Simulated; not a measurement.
# PdWSe3: what a guessed cell relaxes into, part 3 of 3

Aim: relax a trial structure of PdWSe3 and see where it ends.

DFT PBE, scalar-relativistic, plane waves, PAW. Earlier steps stand in the parts before.

## 5. Relaxation on the finer mesh

The end of the coarse run is made exact in the group found at a tolerance of 0.06 Å and reduced to its primitive cell.

The input, input.yaml:

```yaml
crystal:
  lattice:
    - [5.5910160344, 0.0, 0.0]
    - [-2.7955080172, 4.8419619188, 0.0]
    - [0.0, 0.0, 5.0438559488]
  atoms:
    - { symbol: Pd, position: [0.0, 0.0, 0.5] }
    - { symbol: W, position: [0.0, 0.0, 0.0], spin: -2.44 }
    - { symbol: Se, position: [0.5, 0.0, 0.5] }
    - { symbol: Se, position: [0.0, 0.5, 0.5] }
    - { symbol: Se, position: [0.5, 0.5, 0.5] }
basis:
  ecutwfc: 420
kpoints:
  mp_grid: { grid: [12, 12, 8] }
hamiltonian:
  xc: pbe
scf:
  occupations: { method: gaussian, width: 0.1 }
output:
  forces: true
  stress: true
  eigenvalues: true
  populations: true
magnetization:
  spin_polarized: true
relax:
  adjacent_minimum: "off"
  f_tol: 0.01
  max_steps: 80
  cell: { stress_tol: 0.05 }
```

On the command line:

```
$ dft run input.yaml --threads 1 --pin off --max-ram 2560MiB --backend cpu --events-out ev --progress --plain --runs-dir out
```

Output:

```text
Warning: RAYON_NUM_THREADS=1 ignored (pool sized by the plan → 1); use --threads N
Engine: dft, aarch64-unknown-linux-gnu
Pseudopotentials: kind: paw
Pseudopotential: Pd, paw, valence charge 18, recommended cutoff 420 eV (normal), Pd.paw
Pseudopotential: W, paw, valence charge 14, recommended cutoff 420 eV (normal), W.paw
Pseudopotential: Se, paw, valence charge 16, recommended cutoff 420 eV (normal), Se.paw
Functional definition: PBE
  parameter kappa = 0.804
  parameter beta = 0.06672455060314922
  exchange = pbe_x(kappa = kappa, mu = beta*pi^2/3)
  correlation = pbe_c(beta = beta)
Crystal: 5 atoms, lattice volume = 136.545 Å³
Basis set: ecut = 420 eV, 2693 PW (Γ), exchange–correlation on 80×80×72 points (8 copies of the dense FFT grid, shifted against one another)
Bands: 50, of which v1, the nominal top of the filled ones, is band 40 counted from 1 (39 counted from 0)
Symmetry: 24 space group operations
Space group: P6/mmm (ITA 191), of the structure as read, at distance tolerance 5.1e-5 Å
Magnetic group: BNS 191.233 (UNI 1463), of the structure as read, at distance tolerance 5.1e-5 Å
k-points: 95 of 1152
Non-local potential: Pd, projectors of the file, l = 0: 2, l = 1: 2, l = 2: 2, l = 3: 1
Non-local potential: W, projectors of the file, l = 0: 3, l = 1: 2, l = 2: 2, l = 3: 1
Non-local potential: Se, projectors of the file, l = 0: 2, l = 1: 2, l = 2: 3, l = 3: 1
PAW form: soft (Blöchl's): semilocal exchange-correlation on the pseudo side does not see the compensation charge
PAW one-centre angular grid: Pd, 590 points (default); XC on 64 Gauss nodes
PAW one-centre angular grid: W, 590 points (default); XC on 64 Gauss nodes
PAW one-centre angular grid: Se, 590 points (default); XC on 64 Gauss nodes
Initial density: superposition of atomic densities (chi_scale 0.1, normalization cell)
Starting moments: Σ|m| = 2.44 μB on 1 of 5 sites
Initial wavefunctions: pseudopotential atomic-orbital guess
Functional: x = pbe(κ = 0.804, μ = 0.2195149727645171), c = pbe(β = 0.06672455060314922)
SCF iter   1: F=—  HF=-33761.571215 eV  |F-HF|=—  |Δ(HF+E_count)|=         —  Δρ=6.90e-2 (↑6.28e-2 ↓6.90e-2)  dr2=4.27e1  dr2_m=1.42e-1  M=-2.715 μB ∫|m|=2.925 μB  β_m=0.30  ethr=3.10e-3  ⟨swp⟩=7.5  Hψ=34414  notcnv=0  defer=1
Mixer restart at iter 1: flushing history
preconditioner: auto → none  [metal: Δε(μ)=0.002 eV  Ē_g=7.218 eV  σ=0.100 eV  W_gap=0.01  n_scr=28 (ndim 8)  ℏωp=18.5 eV  f_vac=0.152  D(μ)=6.03/eV (n_scr^D=58)  sad-step TF]
SCF iter   2: F=—  HF=-33757.727129 eV  |F-HF|=—  |Δ(HF+E_count)|=    3.84e0  Δρ=1.64e-2 (↑1.64e-2 ↓1.43e-2)  dr2=7.31e-1  dr2_m=7.28e-2  M=-3.070 μB ∫|m|=3.113 μB  β_m=0.30  ethr=3.10e-3  ⟨swp⟩=3.0  Hψ=21072  notcnv=0  defer=423
SCF iter   3: F=—  HF=-33757.660411 eV  |F-HF|=—  |Δ(HF+E_count)|=   6.67e-2  Δρ=1.15e-2 (↑1.10e-2 ↓1.15e-2)  dr2=2.57e-1  dr2_m=6.00e-2  M=-3.151 μB ∫|m|=3.217 μB  β_m=0.40  ethr=9.14e-4  ⟨swp⟩=2.0  Hψ=12600  notcnv=0  defer=493
SCF iter   4: F=—  HF=-33757.856354 eV  |F-HF|=—  |Δ(HF+E_count)|=         —  Δρ=9.35e-3 (↑9.35e-3 ↓7.70e-3)  dr2=1.04e-1  dr2_m=6.93e-2  M=-3.485 μB ∫|m|=3.636 μB  β_m=0.40  ethr=3.22e-4  ⟨swp⟩=2.0  Hψ=17910  notcnv=0  defer=499
Mixer restart at iter 4: flushing history
SCF iter   5: F=—  HF=-33757.884858 eV  |F-HF|=—  |Δ(HF+E_count)|=   2.85e-2  Δρ=8.76e-3 (↑5.52e-3 ↓8.76e-3)  dr2=1.06e-1  dr2_m=5.35e-2  M=-3.644 μB ∫|m|=3.792 μB  β_m=0.42  ethr=1.30e-4  ⟨swp⟩=2.0  Hψ=14246  notcnv=0  defer=466
SCF iter   6: F=—  HF=-33757.907721 eV  |F-HF|=—  |Δ(HF+E_count)|=   2.29e-2  Δρ=4.41e-3 (↑4.41e-3 ↓3.37e-3)  dr2=5.46e-2  dr2_m=1.43e-2  M=-3.578 μB ∫|m|=3.757 μB  β_m=0.40  ethr=1.30e-4  ⟨swp⟩=2.0  Hψ=13615  notcnv=0  defer=459
SCF iter   7: F=—  HF=-33757.928776 eV  |F-HF|=—  |Δ(HF+E_count)|=   2.11e-2  Δρ=2.45e-3 (↑2.28e-3 ↓2.45e-3)  dr2=4.79e-2  dr2_m=1.06e-3  M=-3.653 μB ∫|m|=3.876 μB  β_m=0.30  ethr=6.82e-5  ⟨swp⟩=2.0  Hψ=14100  notcnv=0  defer=446
SCF iter   8: F=—  HF=-33757.923409 eV  |F-HF|=—  |Δ(HF+E_count)|=   5.37e-3  Δρ=8.91e-4 (↑6.14e-4 ↓8.91e-4)  dr2=7.20e-4  dr2_m=4.61e-4  M=-3.684 μB ∫|m|=3.885 μB  β_m=0.49  ethr=5.99e-5  ⟨swp⟩=2.0  Hψ=10908  notcnv=0  defer=442
SCF iter   9: F=—  HF=-33757.924602 eV  |F-HF|=—  |Δ(HF+E_count)|=   1.19e-3  Δρ=3.01e-4 (↑2.04e-4 ↓3.01e-4)  dr2=1.31e-4  dr2_m=5.56e-5  M=-3.706 μB ∫|m|=3.911 μB  β_m=0.72  ethr=9.00e-7  ⟨swp⟩=2.0  Hψ=17188  notcnv=0  defer=442
SCF iter  10: F=—  HF=-33757.924775 eV  |F-HF|=—  |Δ(HF+E_count)|=   1.74e-4  Δρ=1.09e-4 (↑4.32e-5 ↓1.09e-4)  dr2=1.45e-5  dr2_m=5.70e-6  M=-3.714 μB ∫|m|=3.923 μB  β_m=0.76  ethr=1.64e-7  ⟨swp⟩=2.1  Hψ=13376  notcnv=0  defer=442
SCF iter  11: F=—  HF=-33757.924738 eV  |F-HF|=—  |Δ(HF+E_count)|=   3.70e-5  Δρ=4.63e-5 (↑3.64e-5 ↓4.63e-5)  dr2=1.32e-6  dr2_m=1.73e-6  M=-3.717 μB ∫|m|=3.925 μB  β_m=0.85  ethr=1.82e-8  ⟨swp⟩=2.0  Hψ=14786  notcnv=0  defer=442
SCF iter  12: F=—  HF=-33757.924741 eV  |F-HF|=—  |Δ(HF+E_count)|=   2.72e-6  Δρ=9.41e-6 (↑7.98e-6 ↓9.41e-6)  dr2=1.44e-7  dr2_m=7.12e-8  M=-3.719 μB ∫|m|=3.927 μB  β_m=0.89  ethr=1.65e-9  ⟨swp⟩=2.7  Hψ=17519  notcnv=0  defer=442
SCF iter  13: F=—  HF=-33757.924741 eV  |F-HF|=—  |Δ(HF+E_count)|=   1.68e-7  Δρ=3.58e-6 (↑2.12e-6 ↓3.58e-6)  dr2=2.64e-8  dr2_m=5.70e-9  M=-3.719 μB ∫|m|=3.927 μB  β_m=0.80  ethr=1.80e-10  ⟨swp⟩=2.0  Hψ=17010  notcnv=0  defer=442
SCF iter  14: F=-33757.924741 eV  HF=-33757.924741 eV  |F-HF|=1.09e-8  |Δ(HF+E_count)|=   4.29e-9  Δρ=1.15e-6 (↑1.15e-6 ↓1.10e-6)  dr2=1.20e-8  dr2_m=7.51e-10  M=-3.719 μB ∫|m|=3.927 μB  ethr=3.30e-11  ⟨swp⟩=9.2  Hψ=40012  notcnv=0
SCF 1 converged in 14 iterations: F = -33757.924741 eV  dr2 = 1.20e-8
relax step   1: F+E_penalty+E_count = -33757.92474136 eV  Δ(F+E_penalty+E_count) = +0.000e0 eV  max|allowed force component| = 8.204e-30 eV/Å  Δτ_max = 0.0000 Å  P = +0.137 GPa  Ω = 136.545 Å³  (14 SCF iters, dr2 threshold 1.00e-7 eV, accepted)
[... 16 lines left out ...]
relax step   2: F+E_penalty+E_count = -33757.92494876 eV  Δ(F+E_penalty+E_count) = -2.074e-4 eV  max|allowed force component| = 7.363e-30 eV/Å  Δτ_max = 0.0000 Å  P = -0.132 GPa  Ω = 137.102 Å³  energy of the carried Pulay correction = -7.164e-5 eV  (9 SCF iters, dr2 threshold 1.64e-7 eV, accepted)
[... 13 lines left out ...]
relax step   3: F+E_penalty+E_count = -33757.92512704 eV  Δ(F+E_penalty+E_count) = -1.783e-4 eV  max|allowed force component| = 7.826e-30 eV/Å  Δτ_max = 0.0000 Å  P = +0.016 GPa  Ω = 136.743 Å³  energy of the carried Pulay correction = -2.342e-5 eV  (9 SCF iters, dr2 threshold 6.09e-8 eV, accepted)
[... 11 lines left out ...]
relax step   4: F+E_penalty+E_count = -33757.92514948 eV  Δ(F+E_penalty+E_count) = -2.245e-5 eV  max|allowed force component| = 8.415e-30 eV/Å  Δτ_max = 0.0000 Å  P = +0.016 GPa  Ω = 136.743 Å³  stress off target by 3.77e-2 GPa  SCF on the basis re-selected at this cell (its energy is not comparable with the rows above)  (7 SCF iters)
basis re-selected at this cell: Δ(F+E_penalty+E_count) = -2.245e-5 eV, ΔP = -0.000 GPa vs the last step (what re-selecting the basis moved, of the pressure what is left beyond the Pulay correction that the steps carried, after the strain that the cell walked since its last selection, with what the two solves' SCF thresholds leave and, on support functions, any second-order correction that the steps lacked; it is no measure of the basis error at this ecutwfc). This SCF's stress stands 3.77e-2 GPa from its target on what of the cell is left free (relax.cell.stress_tol is 5.00e-2 GPa) and its largest allowed force component is 8.41e-30 eV/Å (relax.f_tol is 1.00e-2 eV/Å): within both
SCF converged after 7 iterations
Magnetization: -3.6954 μB (38.1523 up, 41.8477 down)
Absolute magnetization: 3.9149 μB (∫|ρ↑−ρ↓|, with the PAW one-centre terms)
Spin contamination: 0.1912 ħ² per cell (⟨S²⟩ above its minimum at these occupations)
Per-site moments (μB) at R_I (Å): [(-0.004503463869464732, 1.0384292743672916), (-2.245629911606162, 1.0384292743672916), (0.022304385553224053, 1.1550191359729327), (0.022304385553224355, 1.1550191359729327), (0.022304385553224393, 1.1550191359729327)]
Free energy (F): -33757.925149 eV
Harris-Foulkes:  -33757.925149 eV  (|F-HF|=4.37e-11)
Internal energy: -33757.899250 eV  (E = F + TS)
E sigma→0 (E₀):  -33757.912200 eV
Entropy (-TS):   -0.025900 eV (-5.180 meV/atom)
Fermi energy:    8.441491 eV
--- Per-component energies (eV) ---
  E_band       = -1791.904744
  E_kinetic    = 1308.898857
  E_local      = -12952.013323  (includes V_loc(G=0)·N_el)
  E_nonlocal   = -1559.001230
  E_hartree    = 5975.623138
  E_xc         = -741.066480
  E_vxc        = -735.446992  (∫ρ·V_xc dr)
  E_paw        = -18051.067107  (= ΣΔE_a)
  E_vpaw       = 194.413113  (= ΣTr[D̂ρ^β])
  E_aug_tail   = -0.001590  (compensation charges beyond the density's cutoff)
  E_ewald      = -7739.271515
  E_smearing   = -0.025900  (= −TS)
  E_closure    = 0.000000  (closes the sum)
  Σ components = -33757.925149   (vs F -33757.925149, Δ=0.00e0)
--- Forces (eV/Å), atoms counted from 1 ---
  atom   1  Pd    -0.00000000     0.00000000     0.00000000
  atom   2  W      0.00000000     0.00000000     0.00000000
  atom   3  Se     0.00000000     0.00000000     0.00000000
  atom   4  Se    -0.00000000     0.00000000     0.00000000
  atom   5  Se    -0.00000000     0.00000000     0.00000000
  max |Σ_I F_I| component: 1.81e-29 eV/Å
--- Stress (GPa, compression-positive) ---
        0.005031      -0.000000       0.000000
       -0.000000       0.005031       0.000000
        0.000000       0.000000       0.037673
  P = ⅓ Tr σ = 0.0159 GPa (0.159 kbar)
--- Band table (eV; the first three rows and the last of 190) ---
  k-point 0 ↑: bands = ["-76.8229", "-65.0089", "-42.7522", "-42.4839", "-42.4839", "-39.9929", "-39.9929", "-39.9929", "-39.9760", "-39.9760", "-39.9651", "-39.7799", "-39.7799", "-39.7761", "-39.7653", "-39.7566", "-39.7566", "-39.7072", "-39.6946", "-39.6946", "-29.3088", "-28.8389", "-28.8389", "-6.6624", "-3.4566", "-3.4566", "1.8206", "3.0360", "3.3223", "3.3223", "4.3273", "4.3273", "4.7617", "5.4054", "5.4054", "6.9923", "7.7688", "7.7688", "9.0136", "9.8672", "10.1890", "10.1890", "10.4605", "10.4605", "11.5124", "11.5124", "13.8512", "14.3375", "14.8082", "15.3075"]
[... 3 lines left out ...]
--- Relaxed structure (3 steps of the walk, 3 accepted, 1 SCFs on fresh bases) ---
  F+E_penalty+E_count = -33757.92514948 eV   max|allowed force component| = 8.415e-30 eV/Å   (the final SCF, on the basis selected at the relaxed cell)
  cell:  # Å, volume = 136.7427 Å³
    - [5.600092780474826, 0.0, 0.0]
    - [-2.800046390237413, 4.849822611441031, 0.0]
    - [0.0, 0.0, 5.03480860299293]
  atoms:
    - { symbol: Pd, position: [-2.1109390436924086e-35, -4.706287176469649e-35, 0.49999999999999994] }
    - { symbol: W, position: [-5.835292759980218e-36, -1.5797033315868266e-35, 0.0] }
    - { symbol: Se, position: [0.49999999999999994, -2.1584725535197893e-35, 0.49999999999999994] }
    - { symbol: Se, position: [2.7755575615628914e-17, 0.5, 0.49999999999999994] }
    - { symbol: Se, position: [0.5, 0.5, 0.49999999999999994] }
--- Löwdin populations: 5 sites ---
  site symbol       q [e]    m [muB]
     0     Pd     17.1236     0.0084
     1      W     13.7529    -3.7734
     2     Se     16.2115     0.0381
     3     Se     16.2115     0.0381
     4     Se     16.2115     0.0381
  spilling = 0.006113 (of n_electrons = 80.000000)
```

Run time: 6.2 min. Hardware: 1 thread of Arm Neoverse V1, shared host; peak memory 1 GiB.

Step by step:

```
step  E - E(step 1) (eV/cell)  largest force component (eV/Å)  pressure (GPa)  volume (Å³)
   1                   0.0000                          0.0000            0.14       136.54
   2                  -0.0002                          0.0000           -0.13       137.10
   3                  -0.0004                          0.0000            0.02       136.74
   4                  -0.0004                          0.0000            0.02       136.74
```

Step 1 is the start. Step 4 repeats the geometry before it on a plane-wave basis chosen anew for that cell, so its energy need not be comparable with the rows above.

|  | before | after | change |
| --- | --- | --- | --- |
| a (Å) | 5.591 | 5.600 | +0.2 % |
| b (Å) | 5.591 | 5.600 | +0.2 % |
| c (Å) | 5.044 | 5.035 | -0.2 % |
| volume (Å³/atom) | 27.31 | 27.35 | +0.1 % |
| shortest distance (Å) | 2.522 | 2.517 | -0.2 % |
| space group (0.01 Å) | P6/mmm | P6/mmm | same |

The run keeps the 24 symmetry operations of the start, so it could not have lowered the symmetry.

Per atom:

| atom | moment in the atom's sphere (μB) | Löwdin electrons |
| --- | --- | --- |
| Pd1 | 0.00 | 17.12 |
| W2 | -2.25 | 13.75 |
| Se3 | 0.02 | 16.21 |
| Se4 | 0.02 | 16.21 |
| Se5 | 0.02 | 16.21 |

The Löwdin counts miss 0.49 of the 80 electrons, which the atomic orbitals do not span, so they are no charges.

## 6. Summary of results

The summary covers parts 1 to 3. Changes of volume or cell count from the first structure of part 1.

| quantity | value |
| --- | --- |
| symmetry at the end (tolerance 0.05 Å) | space group P6/mmm (No. 191) |
| conventional cell | a = 5.600 Å, b = 5.600 Å, c = 5.035 Å, α = 90.00°, β = 90.00°, γ = 120.00° |
| volume | 27.35 Å³/atom |
| energy over the elements | +1.40 eV/atom |
| gap on the mesh | none (metal) |
| total moment | -3.70 μB/cell |

What this shows: The space group P6/mmm (No. 191) is kept, and the volume per atom shrinks by 1.9 % from the first guess. The formation energy is positive, so the separate elements lie lower. No finished test with a distortion of lower symmetry is shown, so the end may be a saddle point. The runs treat W without spin-orbit coupling. Other magnetic orders were not searched.
